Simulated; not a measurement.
# Zr3Sc: which structure is lowest

2 trial structures of Zr3Sc are relaxed, then compared.

Method: DFT PBE, scalar-relativistic, plane waves, PAW.

**1. The system as given**

It takes space group Pm-3m (No. 221, cubic). The conventional cell has a = 4.735 Å, b = 4.735 Å, c = 4.735 Å, α = 90.00°, β = 90.00°, γ = 90.00°. Zr (site symmetry 4/mmm) is surrounded by 2 Sc at 2.37 Å. Sc (site symmetry m-3m) is surrounded by 6 Zr at 2.37 Å.

As a file:

```cif
data_structure
_symmetry_space_group_name_H-M 'Pm-3m'
_symmetry_Int_Tables_number 221
_cell_length_a 4.7355
_cell_length_b 4.7355
_cell_length_c 4.7355
_cell_angle_alpha 90.000
_cell_angle_beta 90.000
_cell_angle_gamma 90.000
_cell_volume 106.19
loop_
_atom_site_label
_atom_site_type_symbol
_atom_site_symmetry_multiplicity
_atom_site_Wyckoff_symbol
_atom_site_fract_x
_atom_site_fract_y
_atom_site_fract_z
_atom_site_occupancy
Zr1 Zr 3 d 0.50000 0.00000 0.00000 1
Sc1 Sc 1 a 0.00000 0.00000 0.00000 1
```

This is candidate A: ReO3 type (Pm-3m, No. 221).

**2. Probe: one point at the start (candidate A)**

input.yaml

```yaml
crystal:
  lattice:
    - [4.7354887465, 0.0, 0.0]
    - [0.0, 4.7354887465, 0.0]
    - [0.0, 0.0, 4.7354887465]
  atoms:
    - { symbol: Zr, position: [0.5, 0.0, 0.0] }
    - { symbol: Zr, position: [0.0, 0.5, 0.0] }
    - { symbol: Zr, position: [0.0, 0.0, 0.5] }
    - { symbol: Sc, position: [0.0, 0.0, 0.0] }
basis:
  ecutwfc: 420
kpoints:
  mp_grid: { grid: [4, 4, 4] }
hamiltonian:
  xc: pbe
scf:
  occupations: { method: gaussian, width: 0.1 }
  lower_state_search: "off"
output:
  forces: true
  stress: true
  eigenvalues: true
```

Started as:

```
$ dft run input.yaml --threads 1 --pin off --max-ram 2560MiB --backend cpu --events-out ev --progress --plain --runs-dir out
```

The log of the run (excerpt; [...] marks lines left out):

```text
[...]
SCF converged after 8 iterations
Free energy (F): -14678.625131 eV
[...]
E sigma→0 (E₀):  -14678.595406 eV
Entropy (-TS):   -0.059450 eV (-14.862 meV/atom)
Fermi energy:    10.604944 eV
[...]
--- Forces (eV/Å), atoms counted from 1 ---
  atom   1  Zr     0.00000000    -0.00000000    -0.00000000
  atom   2  Zr     0.00000000     0.00000000    -0.00000000
  atom   3  Zr     0.00000000     0.00000000     0.00000000
  atom   4  Sc    -0.00000000    -0.00000000     0.00000000
[...]
--- Stress (GPa, compression-positive) ---
       15.374426       0.000000       0.000000
       -0.000000      15.374426      -0.000000
       -0.000000       0.000000      15.374426
  P = ⅓ Tr σ = 15.3744 GPa (153.744 kbar)
--- Band table (eV; the first three rows and the last of 10) ---
[...]
```

It took 1.6 s on 1 thread of Arm Neoverse V2, shared host; peak memory 0.35 GiB.

Read-out: pressure 15.4 GPa, largest force 0.00 eV/Å, gap on this mesh none (metal). Stress or forces are large, so a loose relaxation on a coarse mesh comes first.

**3. Coarse relaxation (candidate A)**

input.yaml: that of step 2 with these lines changed.

```diff
@@ -23 +23,6 @@
   eigenvalues: true
+relax:
+  adjacent_minimum: "off"
+  f_tol: 0.04
+  max_steps: 70
+  cell: { stress_tol: 0.4 }
```

Started as:

```
$ dft run input.yaml --threads 1 --pin off --max-ram 2560MiB --backend cpu --events-out ev --progress --plain --runs-dir out
```

The log of the run:

```text
Warning: RAYON_NUM_THREADS=1 ignored (pool sized by the plan → 1); use --threads N
Engine: dft, aarch64-unknown-linux-gnu
Pseudopotentials: kind: paw
Pseudopotential: Zr, paw, valence charge 12, recommended cutoff 420 eV (normal), Zr.paw
Pseudopotential: Sc, paw, valence charge 11, recommended cutoff 420 eV (normal), Sc.paw
Functional definition: PBE
  parameter kappa = 0.804
  parameter beta = 0.06672455060314922
  exchange = pbe_x(kappa = kappa, mu = beta*pi^2/3)
  correlation = pbe_c(beta = beta)
Crystal: 4 atoms, lattice volume = 106.193 Å³
Basis set: ecut = 420 eV, 2103 PW (Γ), exchange–correlation on 64×64×64 points (8 copies of the dense FFT grid, shifted against one another)
Bands: 29, of which v1, the nominal top of the filled ones, is band 24 counted from 1 (23 counted from 0)
Symmetry: 48 space group operations
Space group: Pm-3m (ITA 221), of the structure as read, at distance tolerance 4.7e-5 Å
k-points: 10 of 64
Non-local potential: Zr, projectors of the file, l = 0: 3, l = 1: 2, l = 2: 2, l = 3: 2
Non-local potential: Sc, projectors of the file, l = 0: 3, l = 1: 2, l = 2: 3, l = 3: 1
PAW form: soft (Blöchl's): semilocal exchange-correlation on the pseudo side does not see the compensation charge
PAW one-centre angular grid: Zr, 590 points (default); XC on 64 Gauss nodes
PAW one-centre angular grid: Sc, 590 points (default); XC on 64 Gauss nodes
Initial density: superposition of atomic densities (neutral atoms: chi_scale 0, normalization atom), corrected by the library's trained network
Initial wavefunctions: pseudopotential atomic-orbital guess
Functional: x = pbe(κ = 0.804, μ = 0.2195149727645171), c = pbe(β = 0.06672455060314922)
SCF iter   1: F=—  HF=-14678.734034 eV  |F-HF|=—  |Δ(HF+E_count)|=         —  Δρ=2.08e-2  dr2=1.06e0  ethr=1.77e-3  ⟨swp⟩=4.1  Hψ=1161  notcnv=0
preconditioner: auto → Kerker (q_TF=auto, 2.382 Å⁻¹)  [metal: Δε(μ)=0.021 eV  Ē_g=2.378 eV  σ=0.100 eV  W_gap=0.12  n_scr=26 (ndim 8)  ℏωp=14.0 eV  f_vac=0.002  D(μ)=12.28/eV (n_scr^D=170)]
SCF iter   2: F=—  HF=-14678.623857 eV  |F-HF|=—  |Δ(HF+E_count)|=   1.10e-1  Δρ=6.14e-3  dr2=4.75e-2  ethr=1.77e-3  ⟨swp⟩=1.9  Hψ=430  notcnv=0
SCF iter   3: F=—  HF=-14678.623426 eV  |F-HF|=—  |Δ(HF+E_count)|=   4.31e-4  Δρ=3.49e-3  dr2=5.91e-3  ethr=1.01e-4  ⟨swp⟩=2.0  Hψ=329  notcnv=0
SCF iter   4: F=—  HF=-14678.624842 eV  |F-HF|=—  |Δ(HF+E_count)|=   1.42e-3  Δρ=3.34e-4  dr2=1.80e-4  ethr=1.26e-5  ⟨swp⟩=2.2  Hψ=387  notcnv=0
SCF iter   5: F=—  HF=-14678.624888 eV  |F-HF|=—  |Δ(HF+E_count)|=   4.60e-5  Δρ=1.04e-4  dr2=1.74e-5  ethr=3.82e-7  ⟨swp⟩=2.1  Hψ=366  notcnv=0
SCF iter   6: F=—  HF=-14678.625131 eV  |F-HF|=—  |Δ(HF+E_count)|=   2.43e-4  Δρ=2.72e-5  dr2=1.37e-6  ethr=3.70e-8  ⟨swp⟩=2.0  Hψ=371  notcnv=0
SCF iter   7: F=—  HF=-14678.625131 eV  |F-HF|=—  |Δ(HF+E_count)|=   2.46e-7  Δρ=6.96e-6  dr2=1.09e-7  ethr=2.91e-9  ⟨swp⟩=2.1  Hψ=379  notcnv=0
SCF iter   8: F=-14678.625131 eV  HF=-14678.625131 eV  |F-HF|=9.96e-9  |Δ(HF+E_count)|=   2.51e-8  Δρ=3.00e-6  dr2=2.19e-8  ethr=2.13e-10  ⟨swp⟩=4.6  Hψ=929  notcnv=0
SCF 1 converged in 8 iterations: F = -14678.625131 eV  dr2 = 2.19e-8
relax step   1: F+E_penalty+E_count = -14678.62513111 eV  Δ(F+E_penalty+E_count) = +0.000e0 eV  max|allowed force component| = 9.926e-30 eV/Å  Δτ_max = 0.0000 Å  P = +15.374 GPa  Ω = 106.193 Å³  (8 SCF iters, dr2 threshold 1.00e-7 eV, accepted)
Crystal: 4 atoms, lattice volume = 122.493 Å³
Basis set: ecut = 420 eV, 2373 PW (Γ), exchange–correlation on 64×64×64 points (8 copies of the dense FFT grid, shifted against one another)
Initial density: handed on by an earlier stage of this run
Initial wavefunctions: those handed on with the density
SCF iter   1: F=—  HF=-14680.119373 eV  |F-HF|=—  |Δ(HF+E_count)|=         —  Δρ=3.02e-2  dr2=3.50e0  ethr=3.10e-3  ⟨swp⟩=6.6  Hψ=1111  notcnv=0
preconditioner: auto → LDOS  [metal: Δε(μ)=0.082 eV  Ē_g=2.065 eV  σ=0.100 eV  W_gap=0.44  n_scr=26 (ndim 8)  ℏωp=13.0 eV  f_vac=0.036  D(μ)=12.32/eV (n_scr^D=170)  β→1.0]
SCF iter   2: F=—  HF=-14679.674294 eV  |F-HF|=—  |Δ(HF+E_count)|=   4.45e-1  Δρ=1.60e-2  dr2=2.05e-1  ethr=3.10e-3  ⟨swp⟩=2.2  Hψ=481  notcnv=0
SCF iter   3: F=—  HF=-14679.684794 eV  |F-HF|=—  |Δ(HF+E_count)|=   1.05e-2  Δρ=8.70e-3  dr2=2.07e-1  ethr=4.36e-4  ⟨swp⟩=2.6  Hψ=574  notcnv=0
SCF iter   4: F=—  HF=-14679.662243 eV  |F-HF|=—  |Δ(HF+E_count)|=   2.26e-2  Δρ=2.21e-3  dr2=6.57e-3  ethr=4.36e-4  ⟨swp⟩=1.9  Hψ=373  notcnv=0
SCF iter   5: F=—  HF=-14679.661945 eV  |F-HF|=—  |Δ(HF+E_count)|=   2.98e-4  Δρ=9.74e-4  dr2=1.03e-3  ethr=1.40e-5  ⟨swp⟩=2.0  Hψ=365  notcnv=0
SCF iter   6: F=—  HF=-14679.662013 eV  |F-HF|=—  |Δ(HF+E_count)|=   6.80e-5  Δρ=2.50e-4  dr2=5.84e-5  ethr=2.19e-6  ⟨swp⟩=2.8  Hψ=502  notcnv=0
SCF iter   7: F=—  HF=-14679.662493 eV  |F-HF|=—  |Δ(HF+E_count)|=   4.80e-4  Δρ=5.48e-5  dr2=3.43e-6  ethr=1.24e-7  ⟨swp⟩=2.7  Hψ=504  notcnv=0
SCF iter   8: F=-14679.662494 eV  HF=-14679.662493 eV  |F-HF|=1.89e-7  |Δ(HF+E_count)|=   6.72e-7  Δρ=1.98e-5  dr2=2.04e-7  ethr=8.51e-10  ⟨swp⟩=6.2  Hψ=1242  notcnv=0
SCF 2 converged in 8 iterations: F = -14679.662494 eV  dr2 = 2.04e-7
relax step   2: F+E_penalty+E_count = -14679.66249367 eV  Δ(F+E_penalty+E_count) = -1.037e0 eV  max|allowed force component| = 2.556e-30 eV/Å  Δτ_max = 0.0000 Å  P = +5.843 GPa  Ω = 122.493 Å³  energy of the carried Pulay correction = -2.578e-3 eV  (8 SCF iters, dr2 threshold 4.00e-7 eV, accepted)
Crystal: 4 atoms, lattice volume = 135.175 Å³
Basis set: ecut = 420 eV, 2601 PW (Γ), exchange–correlation on 64×64×64 points (8 copies of the dense FFT grid, shifted against one another)
iter 1 solved again at ethr=2.98e-3 eV; its pass at ethr=3.10e-3 eV (dr2=1.40e0 eV) is discarded
SCF iter   1: F=—  HF=-14680.114627 eV  |F-HF|=—  |Δ(HF+E_count)|=         —  Δρ=1.85e-2  dr2=1.44e0  ethr=2.98e-3  ⟨swp⟩=1.0  Hψ=1442  notcnv=0
preconditioner: auto → LDOS  [metal: Δε(μ)=0.024 eV  Ē_g=1.884 eV  σ=0.100 eV  W_gap=0.13  n_scr=26 (ndim 8)  ℏωp=12.4 eV  f_vac=0.041  D(μ)=13.50/eV (n_scr^D=178)  β→1.0]
SCF iter   2: F=—  HF=-14679.928461 eV  |F-HF|=—  |Δ(HF+E_count)|=   1.86e-1  Δρ=9.58e-3  dr2=1.20e-1  ethr=2.98e-3  ⟨swp⟩=2.0  Hψ=393  notcnv=0
SCF iter   3: F=—  HF=-14679.934144 eV  |F-HF|=—  |Δ(HF+E_count)|=   5.68e-3  Δρ=5.05e-3  dr2=7.75e-2  ethr=2.55e-4  ⟨swp⟩=2.8  Hψ=565  notcnv=0
SCF iter   4: F=—  HF=-14679.925492 eV  |F-HF|=—  |Δ(HF+E_count)|=   8.65e-3  Δρ=1.10e-3  dr2=2.54e-3  ethr=1.65e-4  ⟨swp⟩=1.9  Hψ=356  notcnv=0
SCF iter   5: F=—  HF=-14679.925178 eV  |F-HF|=—  |Δ(HF+E_count)|=   3.14e-4  Δρ=4.73e-4  dr2=2.41e-4  ethr=5.39e-6  ⟨swp⟩=2.5  Hψ=455  notcnv=0
SCF iter   6: F=—  HF=-14679.925419 eV  |F-HF|=—  |Δ(HF+E_count)|=   2.41e-4  Δρ=9.94e-5  dr2=1.48e-5  ethr=5.13e-7  ⟨swp⟩=2.0  Hψ=404  notcnv=0
SCF iter   7: F=—  HF=-14679.925420 eV  |F-HF|=—  |Δ(HF+E_count)|=   1.03e-6  Δρ=1.87e-5  dr2=4.13e-7  ethr=3.15e-8  ⟨swp⟩=2.6  Hψ=558  notcnv=0
SCF iter   8: F=-14679.925420 eV  HF=-14679.925420 eV  |F-HF|=6.60e-9  |Δ(HF+E_count)|=   1.80e-7  Δρ=5.41e-6  dr2=2.18e-8  ethr=8.51e-10  ⟨swp⟩=5.7  Hψ=1087  notcnv=0
SCF 3 converged in 8 iterations: F = -14679.925420 eV  dr2 = 2.18e-8
relax step   3: F+E_penalty+E_count = -14679.92541981 eV  Δ(F+E_penalty+E_count) = -2.629e-1 eV  max|allowed force component| = 5.109e-30 eV/Å  Δτ_max = 0.0000 Å  P = +1.143 GPa  Ω = 135.175 Å³  energy of the carried Pulay correction = -4.345e-3 eV  (8 SCF iters, dr2 threshold 4.00e-7 eV, accepted)
Crystal: 4 atoms, lattice volume = 138.663 Å³
Basis set: ecut = 420 eV, 2721 PW (Γ), exchange–correlation on 64×64×64 points (8 copies of the dense FFT grid, shifted against one another)
iter 1 solved again at ethr=1.63e-4 eV; its pass at ethr=3.10e-3 eV (dr2=7.67e-2 eV) is discarded
SCF iter   1: F=—  HF=-14679.949680 eV  |F-HF|=—  |Δ(HF+E_count)|=         —  Δρ=4.31e-3  dr2=7.88e-2  ethr=1.63e-4  ⟨swp⟩=1.0  Hψ=1440  notcnv=0
preconditioner: auto → LDOS  [metal: Δε(μ)=0.062 eV  Ē_g=1.875 eV  σ=0.100 eV  W_gap=0.32  n_scr=26 (ndim 8)  ℏωp=12.2 eV  f_vac=0.036  D(μ)=8.86/eV (n_scr^D=80)  β→1.0]
SCF iter   2: F=—  HF=-14679.938346 eV  |F-HF|=—  |Δ(HF+E_count)|=   1.13e-2  Δρ=2.00e-3  dr2=4.17e-3  ethr=1.63e-4  ⟨swp⟩=2.0  Hψ=337  notcnv=0
SCF iter   3: F=—  HF=-14679.938847 eV  |F-HF|=—  |Δ(HF+E_count)|=   5.01e-4  Δρ=9.44e-4  dr2=2.81e-3  ethr=8.88e-6  ⟨swp⟩=2.2  Hψ=526  notcnv=0
SCF iter   4: F=—  HF=-14679.938503 eV  |F-HF|=—  |Δ(HF+E_count)|=   3.44e-4  Δρ=1.79e-4  dr2=5.42e-5  ethr=5.99e-6  ⟨swp⟩=1.9  Hψ=338  notcnv=0
SCF iter   5: F=—  HF=-14679.938565 eV  |F-HF|=—  |Δ(HF+E_count)|=   6.14e-5  Δρ=4.85e-5  dr2=4.22e-6  ethr=1.15e-7  ⟨swp⟩=2.4  Hψ=448  notcnv=0
SCF iter   6: F=-14679.938565 eV  HF=-14679.938565 eV  |F-HF|=5.07e-8  |Δ(HF+E_count)|=   3.22e-7  Δρ=9.46e-6  dr2=1.12e-7  ethr=8.51e-10  ⟨swp⟩=6.6  Hψ=1194  notcnv=0
SCF 4 converged in 6 iterations: F = -14679.938565 eV  dr2 = 1.12e-7
relax step   4: F+E_penalty+E_count = -14679.93856504 eV  Δ(F+E_penalty+E_count) = -1.315e-2 eV  max|allowed force component| = 3.566e-30 eV/Å  Δτ_max = 0.0000 Å  P = +0.123 GPa  Ω = 138.663 Å³  energy of the carried Pulay correction = -4.799e-3 eV  (6 SCF iters, dr2 threshold 4.00e-7 eV, accepted)
Basis set: ecut = 420 eV, 2721 PW (Γ), exchange–correlation on 72×72×72 points (8 copies of the dense FFT grid, shifted against one another)
Initial wavefunctions: pseudopotential atomic-orbital guess (no wavefunctions were taken with the density)
iter 1 solved again at ethr=7.25e-8 eV; its pass at ethr=3.10e-3 eV (dr2=3.41e-5 eV) is discarded
SCF iter   1: F=—  HF=-14679.943798 eV  |F-HF|=—  |Δ(HF+E_count)|=         —  Δρ=2.72e-4  dr2=1.24e-5  ethr=7.25e-8  ⟨swp⟩=3.9  Hψ=2105  notcnv=0
preconditioner: auto → LDOS  [metal: Δε(μ)=0.055 eV  Ē_g=1.901 eV  σ=0.100 eV  W_gap=0.28  n_scr=26 (ndim 8)  ℏωp=12.2 eV  f_vac=0.036  D(μ)=8.00/eV (n_scr^D=80)  β→1.0]
SCF iter   2: F=—  HF=-14679.943834 eV  |F-HF|=—  |Δ(HF+E_count)|=   3.59e-5  Δρ=2.63e-5  dr2=1.10e-6  ethr=2.63e-8  ⟨swp⟩=3.0  Hψ=560  notcnv=0
SCF iter   3: F=—  HF=-14679.943833 eV  |F-HF|=—  |Δ(HF+E_count)|=   2.23e-7  Δρ=9.61e-6  dr2=8.49e-8  ethr=2.34e-9  ⟨swp⟩=2.0  Hψ=383  notcnv=0
SCF iter   4: F=—  HF=-14679.943833 eV  |F-HF|=—  |Δ(HF+E_count)|=   1.41e-9  Δρ=4.13e-6  dr2=4.41e-8  ethr=1.81e-10  ⟨swp⟩=2.0  Hψ=493  notcnv=0
SCF iter   5: F=—  HF=-14679.943833 eV  |F-HF|=—  |Δ(HF+E_count)|=   4.05e-9  Δρ=2.28e-6  dr2=9.58e-9  ethr=9.38e-11  ⟨swp⟩=1.9  Hψ=334  notcnv=0
SCF iter   6: F=-14679.943833 eV  HF=-14679.943833 eV  |F-HF|=6.38e-10  |Δ(HF+E_count)|=  4.24e-10  Δρ=5.91e-7  dr2=7.67e-10  ethr=5.45e-12  ⟨swp⟩=4.0  Hψ=872  notcnv=0
SCF 5 converged in 6 iterations: F = -14679.943833 eV  dr2 = 7.67e-10
relax step   5: F+E_penalty+E_count = -14679.94383330 eV  Δ(F+E_penalty+E_count) = -5.268e-3 eV  max|allowed force component| = 6.368e-30 eV/Å  Δτ_max = 0.0000 Å  P = +0.148 GPa  Ω = 138.663 Å³  stress off target by 1.48e-1 GPa  SCF on the basis re-selected at this cell (its energy is not comparable with the rows above)  (6 SCF iters)
basis re-selected at this cell: Δ(F+E_penalty+E_count) = -5.268e-3 eV, ΔP = +0.025 GPa vs the last step (what re-selecting the basis moved, of the pressure what is left beyond the Pulay correction that the steps carried, after the strain that the cell walked since its last selection, with what the two solves' SCF thresholds leave and, on support functions, any second-order correction that the steps lacked; it is no measure of the basis error at this ecutwfc). The dense FFT grid was sized anew with the basis: this SCF ran on 36×36×36 points, the steps before it on 32×32×32, so part of this shift can come from that change (see relax.cell in the input reference). This SCF's stress stands 1.48e-1 GPa from its target on what of the cell is left free (relax.cell.stress_tol is 4.00e-1 GPa) and its largest allowed force component is 6.37e-30 eV/Å (relax.f_tol is 4.00e-2 eV/Å): within both
SCF converged after 6 iterations
Free energy (F): -14679.943833 eV
Harris-Foulkes:  -14679.943833 eV  (|F-HF|=6.38e-10)
Internal energy: -14679.903850 eV  (E = F + TS)
E sigma→0 (E₀):  -14679.923842 eV
Entropy (-TS):   -0.039983 eV (-9.996 meV/atom)
Fermi energy:    7.463901 eV
--- Per-component energies (eV) ---
  E_band       = -714.196381
  E_kinetic    = 1256.906643
  E_local      = -4507.983480  (includes V_loc(G=0)·N_el)
  E_nonlocal   = 334.578888
  E_hartree    = 1629.722803
  E_xc         = -583.381696
  E_vxc        = -694.176121  (∫ρ·V_xc dr)
  E_paw        = -9821.403720  (= ΣΔE_a)
  E_vpaw       = -362.967293  (= ΣTr[D̂ρ^β])
  E_aug_tail   = 0.000086  (compensation charges beyond the density's cutoff)
  E_ewald      = -2988.343374
  E_smearing   = -0.039983  (= −TS)
  E_closure    = 0.000000  (closes the sum)
  Σ components = -14679.943833   (vs F -14679.943833, Δ=0.00e0)
--- Forces (eV/Å), atoms counted from 1 ---
  atom   1  Zr    -0.00000000     0.00000000     0.00000000
  atom   2  Zr     0.00000000    -0.00000000    -0.00000000
  atom   3  Zr    -0.00000000     0.00000000    -0.00000000
  atom   4  Sc     0.00000000     0.00000000     0.00000000
  max |Σ_I F_I| component: 8.18e-30 eV/Å
--- Stress (GPa, compression-positive) ---
        0.147646       0.000000      -0.000000
        0.000000       0.147646      -0.000000
       -0.000000      -0.000000       0.147646
  P = ⅓ Tr σ = 0.1476 GPa (1.476 kbar)
--- Band table (eV; the first three rows and the last of 10) ---
  k-point 0: bands = ["-42.0482", "-41.9789", "-41.9789", "-40.1572", "-20.6415", "-20.6415", "-20.6415", "-20.0322", "-20.0322", "-20.0322", "-20.0109", "-20.0109", "-20.0109", "-18.3391", "-18.3391", "-18.3391", "3.3780", "5.2993", "5.2993", "5.2993", "6.3181", "6.3181", "6.3248", "7.0407", "7.0407", "9.0599", "9.0599", "9.0599", "9.5285"]
  k-point 1: bands = ["-42.0380", "-41.9829", "-41.9789", "-40.1669", "-20.6296", "-20.6296", "-20.4049", "-20.0374", "-20.0374", "-20.0330", "-20.0175", "-20.0175", "-20.0065", "-18.6359", "-18.3417", "-18.3417", "3.7878", "5.3593", "5.6387", "5.6387", "6.1263", "6.5291", "6.6344", "7.2060", "7.4104", "8.4238", "8.4238", "8.6830", "8.8754"]
  k-point 2: bands = ["-42.0256", "-41.9891", "-41.9789", "-40.1767", "-20.6171", "-20.6171", "-20.0991", "-20.0463", "-20.0463", "-20.0339", "-20.0210", "-20.0210", "-19.9430", "-19.0602", "-18.3443", "-18.3443", "4.4235", "5.4236", "5.6322", "6.1859", "6.1859", "6.6857", "6.7442", "7.6065", "7.6065", "7.6548", "7.9398", "8.6836", "8.6940"]
  k-point 9: bands = ["-41.9891", "-41.9891", "-41.9891", "-40.2173", "-20.1203", "-20.1203", "-20.1203", "-20.0385", "-19.9742", "-19.9742", "-19.9742", "-19.8941", "-19.8941", "-19.1067", "-19.1067", "-19.1067", "5.7851", "5.7851", "5.7851", "6.5107", "7.6609", "7.6609", "7.6609", "7.8314", "7.8314", "7.8314", "8.2767", "8.9886", "8.9886"]
--- Relaxed structure (4 steps of the walk, 4 accepted, 1 SCFs on fresh bases) ---
  F+E_penalty+E_count = -14679.94383330 eV   max|allowed force component| = 6.368e-30 eV/Å   (the final SCF, on the basis selected at the relaxed cell)
  cell:  # Å, volume = 138.6629 Å³
    - [5.175910267916161, 3.0774755569687705e-33, 1.79753461476142e-33]
    - [3.0774755569687705e-33, 5.175910267916161, 3.209883240645393e-34]
    - [1.79753461476142e-33, 1.925929944387236e-34, 5.175910267916161]
  atoms:
    - { symbol: Zr, position: [0.5, -4.964616804942343e-38, -4.63364235329956e-38] }
    - { symbol: Zr, position: [-4.501252570950694e-37, 0.5, -9.929233612785705e-38] }
    - { symbol: Zr, position: [5.295591258599321e-38, 2.680893075167491e-37, 0.5] }
    - { symbol: Sc, position: [-1.5886773768859402e-37, -1.15841058804354e-37, 3.309744537697973e-38] }
```

Run time: 9.8 s. Hardware: 1 thread of Arm Neoverse V2, shared host; peak memory 0.39 GiB.

Step by step:

| step | E - E(step 1) (eV/cell) | largest force component (eV/Å) | pressure (GPa) | volume (Å³) |
| --- | --- | --- | --- | --- |
| 1 | 0.0000 | 0.0000 | 15.37 | 106.19 |
| 2 | -1.0374 | 0.0000 | 5.84 | 122.49 |
| 3 | -1.3003 | 0.0000 | 1.14 | 135.17 |
| 4 | -1.3134 | 0.0000 | 0.12 | 138.66 |
| 5 | -1.3187 | 0.0000 | 0.15 | 138.66 |

Step 1 is the start. Step 5 repeats the geometry before it on a plane-wave basis chosen anew for that cell, so its energy need not be comparable with the rows above.

|  | before | after | change |
| --- | --- | --- | --- |
| a (Å) | 4.735 | 5.176 | +9.3 % |
| b (Å) | 4.735 | 5.176 | +9.3 % |
| c (Å) | 4.735 | 5.176 | +9.3 % |
| volume (Å³/atom) | 26.55 | 34.67 | +30.6 % |
| shortest distance (Å) | 2.368 | 2.588 | +9.3 % |
| space group (0.01 Å) | Pm-3m | Pm-3m | same |

The run keeps the 48 symmetry operations of the start, so it could not have lowered the symmetry.

[end of part 1 of 2]
